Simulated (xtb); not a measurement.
# C2BrClN+ (SMILES Clc1n[c+]1Br) at GFN2-xTB

Aim: the vertical electron affinity of C2BrClN+ at GFN2-xTB, from 2 runs. 

Program for the calculation: xtb 6.7.1.

3 further runs of the same task are left out: 2 that didn't finish, 1 set aside as unsound or not needed.

### 1 The molecule

C2BrClN+: 5 atoms, total charge +1, spin state singlet. SMILES: `Clc1n[c+]1Br`. The coordinates come from a GFN2-xTB relaxation.

Bond lengths: Cl1–C2 1.591 Å, C2–N3 1.351 Å, C2–C4 1.407 Å, N3–C4 1.346 Å, C4–Br5 1.770 Å. Angles: Cl1–C2–N3 147.2°, Cl1–C2–C4 154.4°, N3–C2–C4 58.4°, C2–N3–C4 62.9°, C2–C4–N3 58.7°, C2–C4–Br5 155.0°, N3–C4–Br5 146.3°.

### 2 Energy and forces at GFN2-xTB

Input file start.xyz:

```xyz
5

Cl    -1.57109000    -1.48274000     0.67391000
C     -0.29653000    -0.63574000     0.23735000
N      1.04021000    -0.61265000     0.04380000
C      0.36436000     0.52303000    -0.21084000
Br     0.46305000     2.20810000    -0.74422000
```

Command:

```console
xtb --json -c 1 --gfn 2 --grad -- start.xyz > out.txt
```

Standard output:

```text
* xtb version 6.7.1
   ID    Z sym.   atoms
    1   17 Cl     1
    2    6 C      2, 4
    3    7 N      3
    4   35 Br     5

           -------------------------------------------------
          |                Calculation Setup                |
           -------------------------------------------------

          program call               : xtb --json -c 1 --gfn 2 --grad -- start.xyz
          coordinate file            : start.xyz
          omp threads                :                     1

           -------------------------------------------------
          |                 G F N 2 - x T B                 |
           -------------------------------------------------

      * Hamiltonian:
        H0-scaling (s, p, d)           1.850000    2.230000    2.230000
        zeta-weighting                 0.500000
      * Dispersion:
        s8                             2.700000
        a1                             0.520000
        a2                             5.000000
        s9                             5.000000
      * Repulsion:
        kExp                           1.500000    1.000000
        rExp                           1.000000
      * Coulomb:
        alpha                          2.000000
        third order                    shell-resolved
        anisotropic                    true
        a3                             3.000000
        a5                             4.000000
        cn-shift                       1.200000
        cn-exp                         4.000000
        max-rad                        5.000000

          ...................................................
          :                      SETUP                      :
          :.................................................:
          :  # basis functions                  32          :
          :  # atomic orbitals                  30          :
          :  # shells                           12          :
          :  # electrons                        26          :
          :  max. iterations                   250          :
          :  Hamiltonian                  GFN2-xTB          :
          :  restarted?                      false          :
          :  GBSA solvation                  false          :
          :  PC potential                    false          :
          :  electronic temp.          300.0000000     K    :
          :  accuracy                    1.0000000          :
          :  -> integral cutoff          0.2500000E+02      :
          :  -> integral neglect         0.1000000E-07      :
          :  -> SCF convergence          0.1000000E-05 Eh   :
          :  -> wf. convergence          0.1000000E-03 e    :
          :  Broyden damping             0.4000000          :
          :  net charge                          1          :
          :  unpaired electrons                  0          :
          ...................................................

 iter      E             dE          RMSdq      gap      omega  full diag
   1    -15.2549362 -0.152549E+02  0.743E+00    2.29       0.0  T
   2    -15.3126052 -0.576690E-01  0.444E+00    2.24       1.0  T
   3    -15.3204544 -0.784915E-02  0.259E+00    2.47       1.0  T
   4    -15.3229211 -0.246671E-02  0.803E-01    2.22       1.0  T
   5    -15.3237095 -0.788389E-03  0.457E-01    2.26       1.0  T
   6    -15.3238258 -0.116294E-03  0.297E-01    2.26       1.0  T
   7    -15.3239641 -0.138309E-03  0.205E-01    2.27       1.0  T
   8    -15.3240519 -0.878061E-04  0.764E-02    2.28       1.0  T
   9    -15.3240585 -0.662669E-05  0.494E-02    2.27       1.0  T
  10    -15.3240600 -0.151872E-05  0.401E-02    2.28       1.1  T
  11    -15.3240616 -0.158819E-05  0.286E-02    2.28       1.6  T
  12    -15.3240623 -0.643039E-06  0.429E-03    2.27      10.4  T
  13    -15.3240623 -0.200607E-07  0.248E-03    2.27      18.0  T
  14    -15.3240623 -0.258895E-08  0.143E-03    2.28      31.4  T
  15    -15.3240623 -0.240661E-08  0.196E-04    2.27     227.8  T
  16    -15.3240623 -0.286278E-10  0.378E-05    2.28    1181.7  T

   *** convergence criteria satisfied after 16 iterations ***

         #    Occupation            Energy/Eh            Energy/eV
      -------------------------------------------------------------
         1        2.0000           -1.3051040             -35.5137
       ...           ...                  ...                  ...
         7        2.0000           -0.7976440             -21.7050
         8        2.0000           -0.7819265             -21.2773
         9        2.0000           -0.7295918             -19.8532
        10        2.0000           -0.7207288             -19.6120
        11        2.0000           -0.6929542             -18.8562
        12        2.0000           -0.6908033             -18.7977
        13        2.0000           -0.6541563             -17.8005 (HOMO)
        14                         -0.5705516             -15.5255 (LUMO)
        15                         -0.5463722             -14.8675
        16                         -0.4588010             -12.4846
        17                         -0.3855901             -10.4924
        18                         -0.3428555              -9.3296
       ...                                ...                  ...
        30                          0.5737081              15.6114
      -------------------------------------------------------------
                  HL-Gap            0.0836047 Eh            2.2750 eV
             Fermi-level           -0.6123539 Eh          -16.6630 eV

 SCC (total)                   0 d,  0 h,  0 min,  0.005 sec
 SCC setup                      ...        0 min,  0.000 sec (  1.386%)
 Dispersion                     ...        0 min,  0.000 sec (  0.509%)
 classical contributions        ...        0 min,  0.000 sec (  0.101%)
 integral evaluation            ...        0 min,  0.001 sec ( 12.794%)
 iterations                     ...        0 min,  0.003 sec ( 64.518%)
 molecular gradient             ...        0 min,  0.001 sec ( 19.231%)
 printout                       ...        0 min,  0.000 sec (  1.225%)

         :::::::::::::::::::::::::::::::::::::::::::::::::::::
         ::                     SUMMARY                     ::
         :::::::::::::::::::::::::::::::::::::::::::::::::::::
         :: total energy             -15.212368989194 Eh    ::
         :: gradient norm              0.000746785462 Eh/a0 ::
         :: HOMO-LUMO gap              2.275000216259 eV    ::
         ::.................................................::
         :: SCC energy               -15.324062190486 Eh    ::
         :: -> isotropic ES            0.137461777856 Eh    ::
         :: -> anisotropic ES         -0.005954378025 Eh    ::
         :: -> anisotropic XC          0.005751255011 Eh    ::
         :: -> dispersion             -0.003814102573 Eh    ::
         :: repulsion energy           0.111693201293 Eh    ::
         :: add. restraining           0.000000000000 Eh    ::
         :: total charge               1.000000000000 e     ::
         :::::::::::::::::::::::::::::::::::::::::::::::::::::

           -------------------------------------------------
          |                Property Printout                |
           -------------------------------------------------

    * Orbital Energies and Occupations

         #    Occupation            Energy/Eh            Energy/eV
      -------------------------------------------------------------
         1        2.0000           -1.3051040             -35.5137
         2        2.0000           -1.0789770             -29.3605
         3        2.0000           -1.0022008             -27.2713
         4        2.0000           -0.8665582             -23.5802
         5        2.0000           -0.8588098             -23.3694
         6        2.0000           -0.8380763             -22.8052
         7        2.0000           -0.7976440             -21.7050
         8        2.0000           -0.7819265             -21.2773
         9        2.0000           -0.7295918             -19.8532
        10        2.0000           -0.7207288             -19.6120
        11        2.0000           -0.6929542             -18.8562
        12        2.0000           -0.6908033             -18.7977
        13        2.0000           -0.6541563             -17.8005 (HOMO)
        14                         -0.5705516             -15.5255 (LUMO)
        15                         -0.5463722             -14.8675
        16                         -0.4588010             -12.4846
        17                         -0.3855901             -10.4924
        18                         -0.3428555              -9.3296
        19                         -0.2507482              -6.8232
        20                         -0.2507389              -6.8230
        21                         -0.2350840              -6.3970
        22                         -0.2316648              -6.3039
        23                         -0.2175621              -5.9202
        24                         -0.2173702              -5.9149
       ...                                ...                  ...
        30                          0.5737081              15.6114
      -------------------------------------------------------------
                  HL-Gap            0.0836047 Eh            2.2750 eV
             Fermi-level           -0.6123539 Eh          -16.6630 eV

     #   Z          covCN         q      C6AA      α(0)
     1  17          0.900     0.284    91.055    14.598
     2   6          2.790     0.235    23.082     7.870
     3   7          1.837    -0.003    22.015     6.953
     4   6          2.814     0.219    23.390     7.924
     5  35          0.940     0.265   177.816    21.500

 Mol. C6AA /au·bohr⁶  :       1382.547719
 Mol. C8AA /au·bohr⁸  :      58274.923046
 Mol. α(0) /au        :         58.845457

Wiberg/Mayer (AO) data.
largest (>0.10) Wiberg bond orders for each atom

 ---------------------------------------------------------------------------
     #   Z sym  total        # sym  WBO       # sym  WBO       # sym  WBO
 ---------------------------------------------------------------------------
     1  17      1.734 --     2      1.429     3      0.186
     2   6      3.891 --     1      1.429     3      1.278     4      1.110
     3   7      2.962 --     4      1.314     2      1.278     1      0.186
                             5      0.183
     4   6      3.894 --     5      1.377     3      1.314     2      1.110
     5  35      1.659 --     4      1.377     3      0.183
 ---------------------------------------------------------------------------

Topologies differ in total number of bonds
Writing topology from bond orders to xtbtopo.mol

molecular dipole:
                 x           y           z       tot (Debye)
 q only:       -0.599       0.246       0.008
   full:       -1.202       0.109       0.134       3.086
molecular quadrupole (traceless):
                xx          xy          yy          xz          yz          zz
 q only:       -1.355       5.469       5.422      -2.281      -4.172      -4.067
  q+dip:       -1.244      10.093       6.334      -3.952      -5.615      -5.090
   full:       -2.453      10.380       6.070      -3.636      -5.055      -3.617

           -------------------------------------------------
          | TOTAL ENERGY              -15.212368989194 Eh   |
          | GRADIENT NORM               0.000746785462 Eh/α |
          | HOMO-LUMO GAP               2.275000216259 eV   |
           -------------------------------------------------

------------------------------------------------------------------------
------------------------------------------------------------------------
 total:
 * wall-time:     0 d,  0 h,  0 min,  0.013 sec
 *  cpu-time:     0 d,  0 h,  0 min,  0.013 sec
 * ratio c/w:     1.000 speedup
 SCF:
 * wall-time:     0 d,  0 h,  0 min,  0.005 sec
 *  cpu-time:     0 d,  0 h,  0 min,  0.005 sec
 * ratio c/w:     1.000 speedup
```

Standard error:

```text
normal termination of xtb
```

It took 0.026 s on 1 thread of Arm Neoverse V1, shared host.

(Continued in part 2 of 2.)
